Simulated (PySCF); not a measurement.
# C5H13B2Pr (Pr(Cp)(BH4)2+): the cost of one run

Method: several levels, as the steps say, no spin–orbit coupling; program: PySCF 2.14.0.

1 further run of the same task is left out (for a known fault of the program). Runs told in other sessions of the task aren't counted.

## 1. The system as given

21 atoms, charge 1, spin multiplicity 1.

Bond lengths: Pr1–C2 2.640 Å, Pr1–C3 2.634 Å, Pr1–C4 2.599 Å, Pr1–C5 2.599 Å, Pr1–C6 2.634 Å, Pr1–B12 2.427 Å, Pr1–H14 2.235 Å, Pr1–H15 2.119 Å, Pr1–H16 2.313 Å, Pr1–B17 2.427 Å, Pr1–H19 2.235 Å, Pr1–H20 2.313 Å, Pr1–H21 2.119 Å, C2–C3 1.420 Å, C2–C6 1.420 Å, C2–H7 1.093 Å, C3–C4 1.416 Å, C3–H8 1.091 Å and more. Angles: C2–Pr1–C3 31.2°, C2–Pr1–C4 51.9°, C2–Pr1–C5 51.9°, C2–Pr1–C6 31.2°, C2–Pr1–B12 124.3°, C2–Pr1–H14 96.0°, C2–Pr1–H15 119.2°, C2–Pr1–H16 147.5°, C2–Pr1–B17 124.3°, C2–Pr1–H19 96.0°, C2–Pr1–H20 147.5°, C2–Pr1–H21 119.2°, C3–Pr1–C4 31.4°, C3–Pr1–C5 52.2°, C3–Pr1–C6 51.8°, C3–Pr1–B12 141.8°, C3–Pr1–H14 122.2°, C3–Pr1–H15 118.5° and more.

Geometry (Å):

```xyz
21
charge 1, multiplicity 1
Pr    0.00000    0.63731   -0.59944
C     0.00000    1.13119    1.99385
C    -1.15087    0.33635    1.75027
C    -0.71372   -0.94524    1.33497
C     0.71372   -0.94524    1.33497
C     1.15087    0.33635    1.75027
H     0.00000    2.16332    2.35355
H    -2.18900    0.64610    1.88135
H    -1.35305   -1.79949    1.10817
H     1.35305   -1.79949    1.10817
H     2.18900    0.64610    1.88135
B     1.95793   -0.03559   -1.86500
H     2.91371   -0.51444   -2.40641
H     2.22163    0.65590   -0.84242
H     1.19086   -0.94535   -1.35171
H     1.18792    0.63585   -2.58361
B    -1.95793   -0.03559   -1.86500
H    -2.91371   -0.51444   -2.40641
H    -2.22163    0.65590   -0.84242
H    -1.18792    0.63585   -2.58361
H    -1.19086   -0.94535   -1.35171
```

Formal oxidation states: Pr +4. Ligands: Cp is cyclopentadienyl. Each metal's 1 4f electrons lie in its core potential, so multiplicities, spins and levels count the valence alone. An earlier session relaxed this geometry at PBE0, Pr lcecp-2-SVP with ECP47, C def2-SVP, H def2-SVP, B def2-SVP (singlet, point group Cs).

At PBE0 on the finer grid: E = -286.623449 Eh, frontier levels not given, since the 4f levels lie in the core, Mulliken charge on Pr1 +0.63 e, largest force component 0.014 eV/Å. 

Levels to run: M06-L; HF. Hardware: 4 threads of Intel Xeon at 2.50GHz (Skylake/Cascade Lake), shared host.

## 2. M06-L

run.py (the lines that set the calculation) reads:

```python
mol = gto.M(atom='''
Pr     0.00000     0.63731    -0.59944
C      0.00000     1.13119     1.99385
C     -1.15087     0.33635     1.75027
C     -0.71372    -0.94524     1.33497
C      0.71372    -0.94524     1.33497
C      1.15087     0.33635     1.75027
H      0.00000     2.16332     2.35355
H     -2.18900     0.64610     1.88135
H     -1.35305    -1.79949     1.10817
H      1.35305    -1.79949     1.10817
H      2.18900     0.64610     1.88135
B      1.95793    -0.03559    -1.86500
H      2.91371    -0.51444    -2.40641
H      2.22163     0.65590    -0.84242
H      1.19086    -0.94535    -1.35171
H      1.18792     0.63585    -2.58361
B     -1.95793    -0.03559    -1.86500
H     -2.91371    -0.51444    -2.40641
H     -2.22163     0.65590    -0.84242
H     -1.18792     0.63585    -2.58361
H     -1.19086    -0.94535    -1.35171''',
    basis={'Pr': 'lcecp-2-SVP', 'C': 'def2-SVP', 'H': 'def2-SVP', 'B': 'def2-SVP'},
    ecp={'Pr': 'lcecp-2-SVP'},
    charge=1, spin=0)
mf = dft.RKS(mol, xc='M06L')
mf.grids.atom_grid = (75, 302)  # f atoms: unpruned, at least (60, 302)
mf = mf.density_fit()  # fitting sets: Pr AutoAux, C def2-universal-JKFIT, H def2-universal-JKFIT, B def2-universal-JKFIT
mf.conv_tol = 1e-08; mf.max_cycle = 55
mf.kernel(dm0)  # dm0: the density of the relaxed state
```

Run with:

```sh
> OMP_NUM_THREADS=4 python run.py
```

**Question.** How long does this run take on 4 threads of Intel Xeon at 2.50GHz (Skylake/Cascade Lake), shared host?

About 87 s.
